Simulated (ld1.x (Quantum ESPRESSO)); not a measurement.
**Nickel: generating and testing a PAW potential**

Task: generate the file, and judge it by its errors in other configurations, its logarithmic derivatives, its ghosts and its cutoff.

The numbers are computed with ld1.x (Quantum ESPRESSO) 7.5 (PBEsol, scalar-relativistic, spin-unpolarised reference atom).

### Step 1. The design

The settings as typed:

- element: nickel (Ni, Z = 28)
- type: PAW
- frozen core: [Ne]
- valence charge: 18
- reference configuration: 3s2 3p6 3d8 4s1 4p0 (charge +1)
- partial waves: 3s (bound): rcut 1.15, rcutus 1.35 bohr; 4s (bound): rcut 1.15, rcutus 1.35 bohr; 3p (bound): rcut 1.30, rcutus 1.65 bohr; 4p (bound, empty): rcut 1.30, rcutus 1.65 bohr; 3d (bound): rcut 0.65, rcutus 0.75 bohr; 3d channel at 0.05 Ry: rcut 0.65, rcutus 0.75 bohr
- local potential: all-electron potential smoothed inside 1.10 bohr (lloc = -1)
- core correction: Bessel-smoothed model core inside 0.70 bohr
- augmentation charge: BG, radius 0.65 bohr

The outer shells as boxes (Hund's rule for the drawing; the calculation is spin-unpolarised):

```
[Ne] core
3s [↑↓]
3p [↑↓][↑↓][↑↓]
3d [↑↓][↑↓][↑↓][↑ ][↑ ]
4s [↑ ]
4p [  ][  ][  ]
```

An earlier all-electron run gives the scale for the radii.

All-electron outer shells of the reference configuration (PBEsol, scalar-relativistic, ld1.x):

```
shell  level (eV)  outermost node (bohr)  outermost maximum (bohr)
   2s     -989.82                   0.07                      0.21
   2p     -853.15                      –                      0.16
   3s     -119.89                   0.30                      0.64
   3p      -80.38                   0.27                      0.65
   3d      -17.95                      –                      0.63
   4s      -13.18                   0.92                      2.13
   4p       -7.53                   1.00                      2.67
```

### Step 2. The generation run

Contents of Ni.in:

```
 &input
   title='Ni', zed=28., rel=1, dft='PBESOL', iswitch=3,
   config='[Ar] 3d8 4s1 4p0',
   nld=3, rlderiv=1.80, eminld=-11.0, emaxld=5.0, deld=0.04
 /
 &inputp
   pseudotype=3, lpaw=.true., tm=.true., lloc=-1, rcloc=1.10,
   nlcc=.true., new_core_ps=.true., rcore=0.70,
   which_augfun='BG', rmatch_augfun=0.65,
   file_pseudopw='Ni.UPF', file_wfcaegen='ae.wfc', file_wfcncgen='nc.wfc', file_beta='beta', file_chi='chi', file_wfcusgen='us.wfc'
 /
6
3S  1  0   2.00   0.00  1.15  1.35  0.0
4S  2  0   1.00   0.00  1.15  1.35  0.0
3P  2  1   6.00   0.00  1.30  1.65  0.0
4P  3  1   0.00   0.00  1.30  1.65  0.0
3D  3  2   8.00   0.00  0.65  0.75  0.0
3D  3  2   0.00   0.05  0.65  0.75  0.0
 &test
   configts(1)='3s2 3p6 3d8 4s1 4p0'
 /
```

On the command line:

```sh
$ ld1.x < Ni.in > Ni.out
```

The output, Ni.out (without the banner and most projector matrices):

```text
     Program LD1 v.7.5
     --------------------------- All-electron run ----------------------------

     Ni
     scalar relativistic calculation

     atomic number is 28.00
     dft =PBESOL   lsd =0 sic =0 latt =0  beta=0.20 tr2=1.0E-14
     Exchange-correlation= PBESOL
                           (   1   4  10   8   0   0   0)
     mesh =1195 r(mesh) =  98.77016 a.u. xmin = -7.00 dx = 0.01250
     1 Ry =  13.60569312 eV, c = 137.03599908

     n l     nl                  e(Ry)          e(Ha)          e(eV)
     1 0     1S 1( 2.00)      -603.6815      -301.8407     -8213.5046
     2 0     2S 1( 2.00)       -72.7505       -36.3753      -989.8216
     2 1     2P 1( 6.00)       -62.7051       -31.3526      -853.1466
     3 0     3S 1( 2.00)        -8.8118        -4.4059      -119.8907
     3 1     3P 1( 6.00)        -5.9080        -2.9540       -80.3821
     3 2     3D 1( 8.00)        -1.3196        -0.6598       -17.9543
     4 0     4S 1( 1.00)        -0.9684        -0.4842       -13.1764
     4 1     4P 1( 0.00)        -0.5531        -0.2766        -7.5258

     final scf error:  1.6E-15 reached in  31 iterations

     Etot =   -3037.787020 Ry,   -1518.893510 Ha,  -41331.197968 eV

     Ekin =    3079.676723 Ry,    1539.838361 Ha,   41901.136410 eV
     Encl =   -7276.434968 Ry,   -3638.217484 Ha,  -99000.941208 eV
     Eh   =    1282.378366 Ry,     641.189183 Ha,   17447.646522 eV
     Exc  =    -123.407141 Ry,     -61.703571 Ha,   -1679.039692 eV

     normalization and overlap integrals

     s(1S/1S) =  1.000000  <r> =   0.0541  <r2> =    0.0039  r(max) =   0.0353
     s(2S/2S) =  1.000000  <r> =   0.2451  <r2> =    0.0709  r(max) =   0.2055
     s(2P/2P) =  1.000000  <r> =   0.2154  <r2> =    0.0570  r(max) =   0.1641
     s(3S/3S) =  1.000000  <r> =   0.7410  <r2> =    0.6346  r(max) =   0.6410
     s(3P/3P) =  1.000000  <r> =   0.7794  <r2> =    0.7177  r(max) =   0.6491
     s(3D/3D) =  1.000000  <r> =   0.9910  <r2> =    1.3072  r(max) =   0.6331
     s(4S/4S) =  1.000000  <r> =   2.5316  <r2> =    7.3600  r(max) =   2.1282
     s(4P/4P) =  1.000000  <r> =   3.2642  <r2> =   12.3643  r(max) =   2.6652

     ------------------------ End of All-electron run ------------------------

     --------------------- Generating PAW atomic setup --------------------

      Generating local potential from pseudized AE potential:
      Matching radius rcloc =   1.1000

      Local pseudo, rcloc= 1.097 Estimated cut-off energy=    20.26 Ry

      Computing core charge for nlcc:

       r > 0.71 : true rho core
      Core charge pseudized with two Bessel functions
      Integrated core pseudo-charge :   0.57
      Wfc-us  3S rcutus= 1.340  Estimated cut-off energy=    30.75 Ry
      Wfc-us  4S rcutus= 1.340  Estimated cut-off energy=    63.49 Ry
      Wfc-us  3P rcutus= 1.637  Estimated cut-off energy=    32.62 Ry
      Wfc-us  4P rcutus= 1.637  Estimated cut-off energy=    25.09 Ry
      Wfc-us  3D rcutus= 0.754  Estimated cut-off energy=   197.16 Ry
      Wfc-us  3D rcutus= 0.754  Estimated cut-off energy=   201.05 Ry

     Required augmentation: BG   radius:    0.650000
     Message from routine us2paw:
     WARNING: using Bloechl style augmentation functions is not a good idea, as analytical overlap are not implemented in pwscf: use BESSEL or GAUSS instead.
     Message from routine us2paw:
     WARNING: using Bloechl style augmentation functions is not a good idea, as analytical overlap are not implemented in pwscf: use BESSEL or GAUSS instead.
     Message from routine us2paw:
     WARNING: using Bloechl style augmentation functions is not a good idea, as analytical overlap are not implemented in pwscf: use BESSEL or GAUSS instead.
     Message from routine us2paw:
     WARNING: using Bloechl style augmentation functions is not a good idea, as analytical overlap are not implemented in pwscf: use BESSEL or GAUSS instead.
     [... 1 repeated line left out ...]
     WARNING: using Bloechl style augmentation functions is not a good idea, as analytical overlap are not implemented in pwscf: use BESSEL or GAUSS instead.
     [... 1 repeated line left out ...]
     WARNING: using Bloechl style augmentation functions is not a good idea, as analytical overlap are not implemented in pwscf: use BESSEL or GAUSS instead.
     [... 1 repeated line left out ...]
     WARNING: using Bloechl style augmentation functions is not a good idea, as analytical overlap are not implemented in pwscf: use BESSEL or GAUSS instead.
     [... 1 repeated line left out ...]
     WARNING: using Bloechl style augmentation functions is not a good idea, as analytical overlap are not implemented in pwscf: use BESSEL or GAUSS instead.
     [... 1 repeated line left out ...]
     WARNING: using Bloechl style augmentation functions is not a good idea, as analytical overlap are not implemented in pwscf: use BESSEL or GAUSS instead.
     [... 1 repeated line left out ...]
     WARNING: using Bloechl style augmentation functions is not a good idea, as analytical overlap are not implemented in pwscf: use BESSEL or GAUSS instead.
     [... 1 repeated line left out ...]
     WARNING: using Bloechl style augmentation functions is not a good idea, as analytical overlap are not implemented in pwscf: use BESSEL or GAUSS instead.
     [... 1 repeated line left out ...]
     WARNING: using Bloechl style augmentation functions is not a good idea, as analytical overlap are not implemented in pwscf: use BESSEL or GAUSS instead.
     [... 1 repeated line left out ...]
     WARNING: using Bloechl style augmentation functions is not a good idea, as analytical overlap are not implemented in pwscf: use BESSEL or GAUSS instead.
     [... 1 repeated line left out ...]
     WARNING: using Bloechl style augmentation functions is not a good idea, as analytical overlap are not implemented in pwscf: use BESSEL or GAUSS instead.
     [... 1 repeated line left out ...]
     WARNING: using Bloechl style augmentation functions is not a good idea, as analytical overlap are not implemented in pwscf: use BESSEL or GAUSS instead.
     [... 1 repeated line left out ...]
     WARNING: using Bloechl style augmentation functions is not a good idea, as analytical overlap are not implemented in pwscf: use BESSEL or GAUSS instead.
     [... 1 repeated line left out ...]
     WARNING: using Bloechl style augmentation functions is not a good idea, as analytical overlap are not implemented in pwscf: use BESSEL or GAUSS instead.
     [... 1 repeated line left out ...]
     WARNING: using Bloechl style augmentation functions is not a good idea, as analytical overlap are not implemented in pwscf: use BESSEL or GAUSS instead.
     [... 1 repeated line left out ...]
     WARNING: using Bloechl style augmentation functions is not a good idea, as analytical overlap are not implemented in pwscf: use BESSEL or GAUSS instead.
     [... 1 repeated line left out ...]
     WARNING: using Bloechl style augmentation functions is not a good idea, as analytical overlap are not implemented in pwscf: use BESSEL or GAUSS instead.
     [... 1 repeated line left out ...]
     WARNING: using Bloechl style augmentation functions is not a good idea, as analytical overlap are not implemented in pwscf: use BESSEL or GAUSS instead.
     [... 1 repeated line left out ...]
     WARNING: using Bloechl style augmentation functions is not a good idea, as analytical overlap are not implemented in pwscf: use BESSEL or GAUSS instead.
     [... 1 repeated line left out ...]
     WARNING: using Bloechl style augmentation functions is not a good idea, as analytical overlap are not implemented in pwscf: use BESSEL or GAUSS instead.
     [... 1 repeated line left out ...]
     WARNING: using Bloechl style augmentation functions is not a good idea, as analytical overlap are not implemented in pwscf: use BESSEL or GAUSS instead.
     [... 1 repeated line left out ...]
     WARNING: using Bloechl style augmentation functions is not a good idea, as analytical overlap are not implemented in pwscf: use BESSEL or GAUSS instead.
     [... 1 repeated line left out ...]
     WARNING: using Bloechl style augmentation functions is not a good idea, as analytical overlap are not implemented in pwscf: use BESSEL or GAUSS instead.
     Gaussians generated with zeta:    73.234098

     Estimated PAW energy = -425.329342 Ryd

     The PAW screened D coefficients
     4.33307     4.95065     0.00000     0.00000     0.00000     0.00000
     4.95065     2.62089     0.00000     0.00000     0.00000     0.00000
     0.00000     0.00000    -4.37810    -0.59170     0.00000     0.00000
     0.00000     0.00000    -0.59170     0.07365     0.00000     0.00000
     0.00000     0.00000     0.00000     0.00000    -4.79501    -3.77636
     0.00000     0.00000     0.00000     0.00000    -3.77636    -2.97254

     The PAW descreened D coefficients (US)
     3.17910    -9.85449     0.00000     0.00000     0.00000     0.00000
    -9.85449    -8.64667     0.00000     0.00000     0.00000     0.00000
     0.00000     0.00000    37.99870     8.75424     0.00000     0.00000
     0.00000     0.00000     8.75424     1.30247     0.00000     0.00000
     0.00000     0.00000     0.00000     0.00000     0.46998     0.54407
     0.00000     0.00000     0.00000     0.00000     0.54407     0.57387

     ------------------- End of pseudopotential generation -------------------

     [... the all-electron block is printed once more ...]


     Computing logarithmic derivative in   1.79780
     Computing logarithmic derivative in   1.79780
     Computing the partial wave expansion
     R is outside the sphere for l=    0 j= 0.00
     R is outside the sphere for l=    0 j= 0.00
     R is outside the sphere for l=    1 j= 0.00
     R is outside the sphere for l=    1 j= 0.00
     R is outside the sphere for l=    2 j= 0.00
     R is outside the sphere for l=    2 j= 0.00

     ---------------------- Testing the pseudopotential ----------------------

     Ni
     scalar relativistic calculation

     atomic number is 28.00   valence charge is 18.00
     dft = SLA  PW   PSX  PSC   lsd =0 sic =0 latt =0  beta=0.20 tr2=1.0E-14
     mesh =1195 r(mesh) =  98.77016 xmin = -7.00 dx = 0.01250

     n l     nl             e AE (Ry)        e PS (Ry)    De AE-PS (Ry)
     1 0     3S   1( 2.00)       -8.81180       -8.81178       -0.00002
     2 1     3P   1( 6.00)       -5.90798       -5.90791       -0.00007
     3 2     3D   1( 8.00)       -1.31961       -1.31960       -0.00001
     2 0     4S   1( 1.00)       -0.96845       -0.96845        0.00000
     3 1     4P   1( 0.00)       -0.55314       -0.55313       -0.00001

     eps = 2.6E-15  iter =  9

     Etot =   -3037.787020 Ry,   -1518.893510 Ha,  -41331.197968 eV
     Etotps =  -425.329379 Ry,    -212.664690 Ha,   -5786.901011 eV

     Ekin =     379.778892 Ry,     189.889446 Ha,    5167.155056 eV
     Encl =    -966.424223 Ry,    -483.212111 Ha,  -13148.871400 eV
     Ehrt =     284.723223 Ry,     142.361612 Ha,    3873.856802 eV
     Ecxc =    -123.407272 Ry,     -61.703636 Ha,   -1679.041470 eV
     (Ecc =      -0.944216 Ry,      -0.472108 Ha,     -12.846712 eV)

     ---------------------- End of pseudopotential test ----------------------
```

It took 1.5 s on 1 thread of Neoverse-V2, shared host. (Generation and the later configuration tests together.)

Partial waves on a coarse radial grid (AE all-electron, PS pseudo):

```csv
r (bohr),3d AE,3d PS
0.082,0.0603,0.0126
0.165,0.2606,0.0933
0.248,0.5008,0.2684
0.330,0.7048,0.5037
0.413,0.8524,0.7371
0.495,0.9403,0.9016
0.578,0.9806,0.9784
0.660,0.9847,0.9867
0.742,0.9648,0.9648
0.825,0.9292,0.9292
0.908,0.8844,0.8844
0.990,0.8356,0.8356
1.072,0.7851,0.7851
1.155,0.7341,0.7341
1.238,0.6844,0.6844
1.320,0.6372,0.6372
1.402,0.5924,0.5924
1.485,0.5496,0.5496
1.568,0.5095,0.5095
1.650,0.4725,0.4725
1.733,0.4375,0.4375
1.815,0.4053,0.4053
1.898,0.3751,0.3751
1.980,0.3473,0.3473
2.062,0.3216,0.3216
2.145,0.2973,0.2973
```

(Part 1 of 2 ends here.)
